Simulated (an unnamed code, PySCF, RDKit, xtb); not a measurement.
# Isomers of B2N2H6F2, a sample narrowed down, part 2 of 2

Which of a sample of isomers of B2N2H6F2 is the most stable in the gas at 298.15 K, and what are its properties? The sample is small against all isomers, and the most stable one of this formula need not be in it. One structure proposed beforehand is put among the starts (marked given), to see whether the search confirms or beats it.

xtb, the unnamed code and PySCF; isolated molecules. Earlier steps stand in the parts before.

## (10) c425a at MP2/def2-TZVPP

input.yaml

```yaml
crystal:
  periodic: [false, false, false]
  atoms:
    - {symbol: B, position_ang: [0.011058, 1.021125, -0.941624]}
    - {symbol: B, position_ang: [-0.329575, -0.671998, 0.429262]}
    - {symbol: F, position_ang: [-1.003815, 1.613315, -1.638311]}
    - {symbol: F, position_ang: [1.253323, 1.549068, -1.151593]}
    - {symbol: "N", position_ang: [-0.325483, 0.921389, 0.608048]}
    - {symbol: "N", position_ang: [0.007987, -0.556110, -1.133901]}
    - {symbol: H, position_ang: [0.402382, 1.298410, 1.210430]}
    - {symbol: H, position_ang: [-1.216566, 1.341475, 0.861606]}
    - {symbol: H, position_ang: [-1.434959, -1.141505, 0.615828]}
    - {symbol: H, position_ang: [0.577950, -1.194467, 1.046121]}
    - {symbol: H, position_ang: [0.906499, -0.935342, -1.423114]}
    - {symbol: H, position_ang: [-0.712947, -0.889885, -1.769229]}
basis:
  gaussian:
    orbitals: def2-TZVPP
correlation:
  method: mp2
  frozen_orbitals: {F: 1, B: 1, "N": 1, H: 0}
```

On the command line:

```bash
dft run input.yaml --threads 2 --pin off --max-ram 5220MiB --events-out events.jsonl --progress --plain --runs-dir runs
```

The program printed:

```text
Warning: RAYON_NUM_THREADS=2 ignored (pool sized by the plan → 2); use --threads N
Functional definition: HF
  name "HF"
  exchange = exact_x
  correlation = 0
1637 factors; integrals over basis functions are off by at most 1.1e-3 eV
mean field evaluation 1: about -9819.1481 eV, gradient 4.8e1 eV
mean field evaluation 2: about -9819.3344 eV, gradient 4.8e1 eV
mean field evaluation 4: about -9823.8859 eV, gradient 3.7e0 eV
mean field evaluation 8: about -9823.9398 eV, gradient 2.2e-1 eV
mean field -9823.93996943 eV, -361.0231349708 hartree, gradient 1.5e-6 eV, S^2 0.000000; 0 other end points of the search recorded, 0 dependent functions left out
6 core orbitals not correlated: weight in the atoms' cores, before any rotation towards them, 1.000 or more for the frozen orbitals, at most 0.000 for the correlated occupied ones
reference -9823.93996943 eV, -361.0231349708 hartree; 18, 18 occupied and 246, 246 virtual orbitals, 1637 factors
second order -31.43283141 eV of doubles, -0.00000000 eV of singles
Total energy: -9855.37280083 eV, -362.1782702190 hartree
```

It took 12 s on 2 threads of Arm Neoverse N1, shared host; peak memory 0.74 GiB.

## (11) c231a at CCSD(T)/def2-SVP

input.yaml

```yaml
crystal:
  periodic: [false, false, false]
  atoms:
    - {symbol: B, position_ang: [-0.337850, -0.466295, 0.953332]}
    - {symbol: B, position_ang: [0.541056, 0.434540, -0.866879]}
    - {symbol: F, position_ang: [-1.664848, -0.696827, 1.235433]}
    - {symbol: F, position_ang: [-0.108440, 0.898414, -1.987872]}
    - {symbol: "N", position_ang: [0.054009, -1.037590, -0.485408]}
    - {symbol: "N", position_ang: [-0.104417, 1.035758, 0.464209]}
    - {symbol: H, position_ang: [0.461537, -0.798213, 1.811753]}
    - {symbol: H, position_ang: [0.745089, -1.781236, -0.519749]}
    - {symbol: H, position_ang: [-0.766572, -1.321782, -1.022282]}
    - {symbol: H, position_ang: [1.756431, 0.529028, -0.869952]}
    - {symbol: H, position_ang: [-0.983753, 1.520542, 0.279531]}
    - {symbol: H, position_ang: [0.484558, 1.628361, 1.041886]}
basis:
  gaussian:
    orbitals: def2-SVP
correlation:
  method: ccsd_t
  frozen_orbitals: {F: 1, B: 1, "N": 1, H: 0}
```

On the command line:

```bash
dft run input.yaml --threads 2 --pin off --max-ram 5220MiB --events-out events.jsonl --progress --plain --runs-dir runs
```

The program printed, cut to the lines that bear on the results:

```text
Warning: RAYON_NUM_THREADS=2 ignored (pool sized by the plan → 2); use --threads N
[... 2 set-up lines as earlier in the session ...]
[...]
1134 factors; integrals over basis functions are off by at most 1.3e-3 eV
[...]
mean field -9811.98943800 eV, -360.5839610411 hartree, gradient 7.7e-7 eV, S^2 0.000000; 0 other end points of the search recorded, 0 dependent functions left out
6 core orbitals not correlated: weight in the atoms' cores, before any rotation towards them, 1.000 or more for the frozen orbitals, at most 0.000 for the correlated occupied ones
reference -9811.98943800 eV, -360.5839610411 hartree; 18, 18 occupied and 90, 90 virtual orbitals, 1134 factors
second order -24.58207529 eV of doubles, -0.00000000 eV of singles
cycle   1  -25.06245875 eV  change   -4.8e-1 eV  update   1.0e-1
[...]
cycle   9  -25.70828740 eV  change    1.0e-5 eV  update   8.8e-6
perturbative correction -0.57561199 eV, -0.0211533504 hartree
Total energy: -9838.27333738 eV, -361.5498765276 hartree
```

It took 32 s on 2 threads of Arm Neoverse N1, shared host; peak memory 0.68 GiB.

## (12) The ranking

Energies in kcal/mol from c425a; G adds the thermal terms to the CCSD(T)/def2-SVP + MP2/def2-TZVPP - MP2/def2-SVP energy. The columns left of the relaxed level are at the tight-binding geometries.

```
label                          SMILES     spin  GFN2-xTB  HF/STO-3G  r2SCAN-D4/def2-SVP  PBE0-D4/def2-SVP  HF/def2-SVP  MP2/def2-SVP  CCSD(T)/def2-SVP + MP2/def2-TZVPP - MP2/def2-SVP    G  share at equilibrium     T1
c425a    F[B-]1(F)[NH2+][BH2-][NH2+]1  singlet       0.0        0.0                 0.0               0.0          0.0           0.0                                               0.0  0.0               100.0 %  0.010
c231a    F[BH-]1[NH2+][BH-](F)[NH2+]1  singlet      -1.3        5.9                 5.7               5.5          5.6           5.8                                               5.4  5.5               < 0.1 %  0.011
c863a  F[B@H-]1[NH2+][B@H-](F)[NH2+]1  singlet      -1.2        6.7                 6.3               6.2          5.9           6.3                                               6.1  6.0               < 0.1 %  0.011
c452a      [NH3+][BH2-][NH+]=[B-](F)F  singlet      11.3       28.8                14.1              14.3          9.5          12.9                                              10.7  8.4               < 0.1 %  0.011
```

Lowest found: c425a, `F[B-]1(F)[NH2+][BH2-][NH2+]1`, a singlet. Bond lengths: B1–F3 1.366 Å, B1–F4 1.366 Å, B1–N5 1.589 Å, B2–N5 1.603 Å, B1–N6 1.589 Å, B2–N6 1.603 Å, N5–H7 1.017 Å, N5–H8 1.017 Å, B2–H9 1.215 Å, B2–H10 1.215 Å, N6–H11 1.017 Å, N6–H12 1.017 Å. Some angles: F3–B1–F4 115.4°, F3–B1–N5 111.5°, F3–B1–N6 111.5°, F4–B1–N5 111.5°, F4–B1–N6 111.5°, N5–B1–N6 93.2°, B1–N5–B2 87.4°, N5–B2–N6 92.1°, B1–N6–B2 87.4°, B1–N5–H7 113.7°.

```xyz
12

B     0.0111    1.0211   -0.9416
B    -0.3296   -0.6720    0.4293
F    -1.0038    1.6133   -1.6383
F     1.2533    1.5491   -1.1516
N    -0.3255    0.9214    0.6080
N     0.0080   -0.5561   -1.1339
H     0.4024    1.2984    1.2104
H    -1.2166    1.3415    0.8616
H    -1.4350   -1.1415    0.6158
H     0.5779   -1.1945    1.0461
H     0.9065   -0.9353   -1.4231
H    -0.7129   -0.8899   -1.7692
```

## (13) Density, orbitals and dipole (PBE0/def2-SVPD)

input.yaml

```yaml
crystal:
  periodic: [false, false, false]
  atoms:
    - {symbol: B, position_ang: [0.011058, 1.021125, -0.941624]}
    - {symbol: B, position_ang: [-0.329575, -0.671998, 0.429262]}
    - {symbol: F, position_ang: [-1.003815, 1.613315, -1.638311]}
    - {symbol: F, position_ang: [1.253323, 1.549068, -1.151593]}
    - {symbol: "N", position_ang: [-0.325483, 0.921389, 0.608048]}
    - {symbol: "N", position_ang: [0.007987, -0.556110, -1.133901]}
    - {symbol: H, position_ang: [0.402382, 1.298410, 1.210430]}
    - {symbol: H, position_ang: [-1.216566, 1.341475, 0.861606]}
    - {symbol: H, position_ang: [-1.434959, -1.141505, 0.615828]}
    - {symbol: H, position_ang: [0.577950, -1.194467, 1.046121]}
    - {symbol: H, position_ang: [0.906499, -0.935342, -1.423114]}
    - {symbol: H, position_ang: [-0.712947, -0.889885, -1.769229]}
basis:
  gaussian: {orbitals: def2-SVPD}
hamiltonian: {xc: {name: PBE0}}
output: {forces: true, orbitals: {seedname: orbitals}}
```

On the command line:

```bash
dft run input.yaml --threads 2 --pin off --max-ram 5220MiB --events-out events.jsonl --progress --plain --runs-dir runs
```

The program printed, cut to the lines that bear on the results:

```text
Warning: RAYON_NUM_THREADS=2 ignored (pool sized by the plan → 2); use --threads N
[... 2 set-up lines as earlier in the session ...]
[...]
1422 factors; their error is unknown
[...]
mean field -9853.24436714 eV, -362.1000517234 hartree, gradient 4.3e-5 eV, S^2 0.000000; 0 other end points of the search recorded, 0 dependent functions left out
[...]
reference -9853.24440130 eV, -362.1000529787 hartree; 24, 24 occupied and 150, 150 virtual orbitals, 1422 factors
Total energy: -9853.24440130 eV, -362.1000529787 hartree
Atom 0 at     0.011058     1.021125    -0.941624 Å, force    -0.050571    -0.251964     0.203654 eV/Å
Atom 1 at    -0.329575    -0.671998     0.429262 Å, force    -0.014794    -0.076093     0.061362 eV/Å
Atom 2 at    -1.003815     1.613315    -1.638311 Å, force    -0.187127     0.126855    -0.142956 eV/Å
Atom 3 at     1.253323     1.549068    -1.151593 Å, force     0.236290     0.115532    -0.052646 eV/Å
Atom 4 at    -0.325483     0.921389     0.608048 Å, force    -0.010598     0.096944     0.059473 eV/Å
Atom 5 at     0.007987    -0.556110    -1.133901 Å, force     0.020791    -0.042080    -0.104266 eV/Å
Atom 6 at     0.402382     1.298410     1.210430 Å, force    -0.068736    -0.041598    -0.053786 eV/Å
Atom 7 at    -1.216566     1.341475     0.861606 Å, force     0.082390    -0.045228    -0.021025 eV/Å
Atom 8 at    -1.434959    -1.141505     0.615828 Å, force     0.053542     0.028267    -0.013492 eV/Å
Atom 9 at     0.577950    -1.194467     1.046121 Å, force    -0.042129     0.030350    -0.033708 eV/Å
Atom 10 at     0.906499    -0.935342    -1.423114 Å, force    -0.085000     0.031716     0.032704 eV/Å
Atom 11 at    -0.712947    -0.889885    -1.769229 Å, force     0.065942     0.027298     0.064687 eV/Å
Dipole moment:    -0.043827    -0.209590     0.169431 e Å
```

Run time: 9.6 s. Hardware: 2 threads of Arm Neoverse N1, shared host; peak memory 0.44 GiB.

## (14) Electronic excitations (TD-CAM-B3LYP/def2-SVPD)

An in-house driver calls PySCF's response routines at TD-CAM-B3LYP/def2-SVPD; it has no typed input.

The program printed:

```text
coarse grid: 10192 points
cycle   1  E = -362.2316221421  dE =  7.143e-01  |g| = 6.973e-01  |ddm| = 4.645e+00
cycle   2  E = -362.2272713208  dE =  4.351e-03  |g| = 8.125e-01  |ddm| = 1.727e+00
cycle   3  E = -362.3259822364  dE = -9.871e-02  |g| = 5.429e-02  |ddm| = 6.587e-01
cycle   4  E = -362.3264322095  dE = -4.500e-04  |g| = 2.912e-02  |ddm| = 1.178e-01
cycle   5  E = -362.3266107737  dE = -1.786e-04  |g| = 6.889e-03  |ddm| = 4.097e-02
cycle   6  E = -362.3266207507  dE = -9.977e-06  |g| = 1.313e-03  |ddm| = 1.030e-02
final grid: 99840 points
cycle   7  E = -362.3617186530  dE = -5.232e-05  |g| = 5.455e-03  |ddm| = 1.115e-01
cycle   8  E = -362.3617187817  dE = -1.287e-07  |g| = 5.597e-03  |ddm| = 1.332e-02
cycle   9  E = -362.3617247748  dE = -5.993e-06  |g| = 2.123e-04  |ddm| = 5.035e-03
cycle  10  E = -362.3617247874  dE = -1.261e-08  |g| = 1.361e-04  |ddm| = 7.539e-04
cycle  11  E = -362.3617247913  dE = -3.959e-09  |g| = 4.064e-05  |ddm| = 2.565e-04
cycle  12  E = -362.3617247916  dE = -2.726e-10  |g| = 1.163e-05  |ddm| = 7.217e-05
converged SCF energy = -362.3617247916

Static polarisability (au): isotropic 46.187, principal 44.657 45.347 48.556

Singlet excitations
state   eV       nm        f      main configurations
  1   7.9825    155.3   0.03593   H->L 0.93
  2   8.3941    147.7   0.00992   H-1->L 0.93
  3   8.5257    145.4   0.00000   H->L+1 0.91
  4   8.8016    140.9   0.00368   H-1->L+1 0.66, H-2->L 0.30
  5   9.1149    136.0   0.02495   H->L+2 0.80, H->L+4 0.11
  6   9.3356    132.8   0.11171   H->L+3 0.92
  7   9.3789    132.2   0.11898   H-2->L 0.62, H-1->L+1 0.29
  8   9.4810    130.8   0.00863   H-1->L+3 0.85

Triplet excitations (Tamm-Dancoff, eV): 7.7734 8.0472 8.2911
```

The roots found:

```csv
excited state,energy (eV),strength
1,7.982,0.0359
2,8.394,0.0099
3,8.526,0.0000
4,8.802,0.0037
5,9.115,0.0249
6,9.336,0.1117
7,9.379,0.1190
8,9.481,0.0086
```

## (15) NMR shieldings (GIAO PBE0/pcSseg-1)

An in-house driver calls PySCF's response routines at GIAO PBE0/pcSseg-1; it has no typed input.

The program printed:

```text
coarse grid: 10192 points
cycle   1  E = -362.1957281376  dE =  6.198e-01  |g| = 7.056e-01  |ddm| = 2.846e+00
cycle   2  E = -362.1601129074  dE =  3.562e-02  |g| = 9.256e-01  |ddm| = 1.050e+00
cycle   3  E = -362.2832082778  dE = -1.231e-01  |g| = 5.832e-02  |ddm| = 5.428e-01
cycle   4  E = -362.2837797982  dE = -5.715e-04  |g| = 2.996e-02  |ddm| = 6.113e-02
cycle   5  E = -362.2839639679  dE = -1.842e-04  |g| = 6.019e-03  |ddm| = 2.369e-02
cycle   6  E = -362.2839713569  dE = -7.389e-06  |g| = 1.786e-03  |ddm| = 5.238e-03
final grid: 99840 points
cycle   7  E = -362.3140937545  dE = -5.745e-05  |g| = 8.681e-03  |ddm| = 2.080e-02
cycle   8  E = -362.3140855352  dE =  8.219e-06  |g| = 1.087e-02  |ddm| = 1.201e-02
cycle   9  E = -362.3141087355  dE = -2.320e-05  |g| = 6.401e-04  |ddm| = 6.634e-03
cycle  10  E = -362.3141087923  dE = -5.687e-08  |g| = 2.616e-04  |ddm| = 5.031e-04
cycle  11  E = -362.3141088017  dE = -9.414e-09  |g| = 6.192e-05  |ddm| = 1.700e-04
cycle  12  E = -362.3141088025  dE = -7.520e-10  |g| = 8.022e-06  |ddm| = 4.347e-05
converged SCF energy = -362.3141088025

GIAO shielding tensors (ppm)
atom      isotropic    diamagn.    paramagn.     s11        s22        s33       span
  0 B      103.070     188.728     -85.658     91.623    101.752    115.836     24.213
  1 B      118.769     189.385     -70.616    114.487    115.339    126.479     11.992
  2 F      322.034     467.246    -145.212    287.394    320.786    357.922     70.528
  3 F      322.167     468.546    -146.379    287.652    320.945    357.904     70.253
  4 N      220.027     322.335    -102.308    195.732    226.858    237.491     41.759
  5 N      220.025     322.265    -102.240    195.730    226.857    237.489     41.759
  6 H       29.460      31.387      -1.927     24.104     25.289     38.989     14.886
  7 H       29.462      30.833      -1.371     24.108     25.288     38.990     14.882
  8 H       28.339      29.973      -1.634     24.999     28.011     32.006      7.008
  9 H       28.339      30.030      -1.691     25.000     28.011     32.006      7.005
 10 H       29.461      31.166      -1.705     24.104     25.289     38.990     14.886
 11 H       29.462      30.613      -1.150     24.108     25.288     38.990     14.881
```

Isotropic shieldings (absolute, not shifts):

| atoms | shielding (ppm) |
| --- | --- |
| B1 | 103.1 |
| B2 | 118.8 |
| F3 | 322.0 |
| F4 | 322.2 |
| N5 | 220.0 |
| N6 | 220.0 |
| H7 | 29.46 |
| H8 | 29.46 |
| H9 | 28.34 |
| H10 | 28.34 |
| H11 | 29.46 |
| H12 | 29.46 |

## (16) The cation at the same geometry (PBE0/def2-SVPD)

Edit input.yaml of step 13 so:

```diff
@@ -16,4 +16,9 @@
 basis:
-  gaussian: {orbitals: def2-SVPD}
-hamiltonian: {xc: {name: PBE0}}
-output: {forces: true, orbitals: {seedname: orbitals}}
+  gaussian:
+    orbitals: def2-SVPD
+total_charge: 1
+magnetization:
+  spin_polarized: true
+  initial_magnetization: 1
+hamiltonian:
+  xc: {name: PBE0}
```

On the command line:

```bash
dft run input.yaml --threads 2 --pin off --max-ram 5220MiB --events-out events.jsonl --progress --plain --runs-dir runs
```

The program printed:

```text
Warning: RAYON_NUM_THREADS=2 ignored (pool sized by the plan → 2); use --threads N
[... 2 set-up lines as earlier in the session ...]
  parameter a = 0.25
  parameter kappa = 0.804
  parameter beta = 0.06672455060314922
  exchange = (1 - a)*pbe_x(kappa = kappa, mu = beta*pi^2/3) + a*exact_x
  correlation = pbe_c(beta = beta)
1422 factors; their error is unknown
mean field evaluation 1: about -9827.5665 eV, gradient 6.4e1 eV
mean field evaluation 2: about -9802.8971 eV, gradient 9.9e1 eV
mean field evaluation 4: about -9841.7105 eV, gradient 5.7e0 eV
mean field evaluation 8: about -9841.9274 eV, gradient 1.9e-1 eV
mean field evaluation 16: about -9841.9277 eV, gradient 2.7e-3 eV
mean field evaluation 32: about -9841.9284 eV, gradient 6.4e-6 eV
mean field evaluation 64: about -9841.6560 eV, gradient 2.0e0 eV
mean field -9841.92841431 eV, -361.6841981272 hartree, gradient 6.4e-6 eV, S^2 0.756606; 9 other end points of the search recorded, 0 dependent functions left out
reference -9841.92845107 eV, -361.6841994782 hartree; 24, 23 occupied and 150, 151 virtual orbitals, 1422 factors
Total energy: -9841.92845107 eV, -361.6841994782 hartree
```

Wall time 2.1 min (2 threads of Arm Neoverse N1, shared host); peak memory 0.83 GiB.

Difference from the parent: 11.32 eV.

## (17) The anion at the same geometry (PBE0/def2-SVPD)

Edit input.yaml of step 16 so:

```diff
@@ -16,9 +16,6 @@
 basis:
-  gaussian:
-    orbitals: def2-SVPD
-total_charge: 1
-magnetization:
-  spin_polarized: true
-  initial_magnetization: 1
-hamiltonian:
-  xc: {name: PBE0}
+  gaussian: {orbitals: def2-SVPD}
+hamiltonian: {xc: {name: PBE0}}
+total_charge: -1
+scf: {lower_state_search: off}
+magnetization: {spin_polarized: true, initial_magnetization: 1}
```

On the command line:

```bash
dft run input.yaml --threads 2 --pin off --max-ram 5220MiB --events-out events.jsonl --progress --plain --runs-dir runs
```

The program printed, cut to the lines that bear on the results:

```text
Warning: RAYON_NUM_THREADS=2 ignored (pool sized by the plan → 2); use --threads N
[... 2 set-up lines as earlier in the session ...]
[...]
1422 factors; their error is unknown
[...]
mean field -9852.03066966 eV, -362.0554491636 hartree, gradient 5.6e-6 eV, S^2 0.750289; 0 other end points of the search recorded, 0 dependent functions left out
reference -9852.03070742 eV, -362.0554505514 hartree; 25, 24 occupied and 149, 150 virtual orbitals, 1422 factors
Total energy: -9852.03070742 eV, -362.0554505514 hartree
Checks for a lower state left out: stability, starts, cluster_reference, orbital_swaps, neighbouring_geometries, increment
```

Wall time 11 s (2 threads of Arm Neoverse N1, shared host); peak memory 0.49 GiB.

Parent less the species with the added electron: -1.21 eV. The extra electron isn't bound at this geometry, so the number measures the basis, not the molecule.

## (18) The triplet at the same geometry (PBE0/def2-SVPD)

Edit input.yaml of step 17 so:

```diff
@@ -8,3 +8,3 @@
     - {symbol: "N", position_ang: [-0.325483, 0.921389, 0.608048]}
-    - {symbol: "N", position_ang: [0.007987, -0.556110, -1.133901]}
+    - {symbol: N, position_ang: [0.007987, -0.556110, -1.133901]}
     - {symbol: H, position_ang: [0.402382, 1.298410, 1.210430]}
@@ -17,5 +17,3 @@
   gaussian: {orbitals: def2-SVPD}
+magnetization: {spin_polarized: true, initial_magnetization: 2}
 hamiltonian: {xc: {name: PBE0}}
-total_charge: -1
-scf: {lower_state_search: off}
-magnetization: {spin_polarized: true, initial_magnetization: 1}
```

On the command line:

```bash
dft run input.yaml --threads 2 --pin off --max-ram 5220MiB --events-out events.jsonl --progress --plain --runs-dir runs
```

The program printed, cut to the lines that bear on the results:

```text
Warning: RAYON_NUM_THREADS=2 ignored (pool sized by the plan → 2); use --threads N
[... 7 set-up lines as earlier in the session ...]
1422 factors; their error is unknown
mean field evaluation 1: about -9837.7739 eV, gradient 4.5e1 eV
mean field evaluation 2: about -9823.2041 eV, gradient 7.1e1 eV
mean field evaluation 4: about -9845.2589 eV, gradient 3.5e0 eV
mean field evaluation 8: about -9845.3523 eV, gradient 1.7e-1 eV
mean field evaluation 16: about -9845.3725 eV, gradient 2.1e-3 eV
mean field evaluation 32: about -9845.3725 eV, gradient 5.1e-5 eV
mean field -9845.37249393 eV, -361.8107657187 hartree, gradient 5.9e-6 eV, S^2 2.006224; 7 other end points of the search recorded, 0 dependent functions left out
reference -9845.37253818 eV, -361.8107673451 hartree; 25, 23 occupied and 149, 151 virtual orbitals, 1422 factors
Total energy: -9845.37253818 eV, -361.8107673451 hartree
```

Wall time 53 s (2 threads of Arm Neoverse N1, shared host); peak memory 0.78 GiB.

It lies 7.87 eV above the singlet.

## (19) What came out

The summary covers parts 1 to 2.

| quantity | value |
| --- | --- |
| lowest structure found | F[B-]1(F)[NH2+][BH2-][NH2+]1, singlet |
| next finalist | F[BH-]1[NH2+][BH-](F)[NH2+]1, singlet, 5.5 kcal/mol higher in G |
| share at equilibrium, among the finalists | 100.0 % |
| funnel | 52 starts, 41 minima at GFN2-xTB, 12 screening runs, 4 relaxed, 4 ranked |
| dipole moment (PBE0/def2-SVPD) | 1.31 D |
| HOMO energy (PBE0/def2-SVPD) | -8.74 eV |
| LUMO energy (PBE0/def2-SVPD) | 0.13 eV |
| HOMO–LUMO gap (PBE0/def2-SVPD) | 8.87 eV |
| lowest excitation (TD-CAM-B3LYP/def2-SVPD) | 7.98 eV (f = 0.036) |
| strongest of the states computed, same level | 9.38 eV (f = 0.119) |
| lowest triplet excitation, same level, Tamm-Dancoff | 7.77 eV |
| vertical ionisation energy | 11.32 eV |
| vertical electron affinity | -1.21 eV (unbound: the value depends on the basis) |
| vertical triplet less singlet | +7.87 eV |

`F[B-]1(F)[NH2+][BH2-][NH2+]1` comes out lowest. The margin of 5.5 kcal/mol over the next finalist is beyond the usual error of the last level; it says nothing of structures that weren't ranked. HF/STO-3G, r2SCAN-D4/def2-SVP, PBE0-D4/def2-SVP, HF/def2-SVP and MP2/def2-SVP already put its bonding pattern lowest among the structures in one piece; GFN2-xTB favours the singlet F[BH-]1[NH2+][BH-](F)[NH2+]1. 6 minima inside the window were never screened. The search beats the structure proposed beforehand. Lowest found is not proven lowest: the search is finite, and each finalist counts with one conformer.
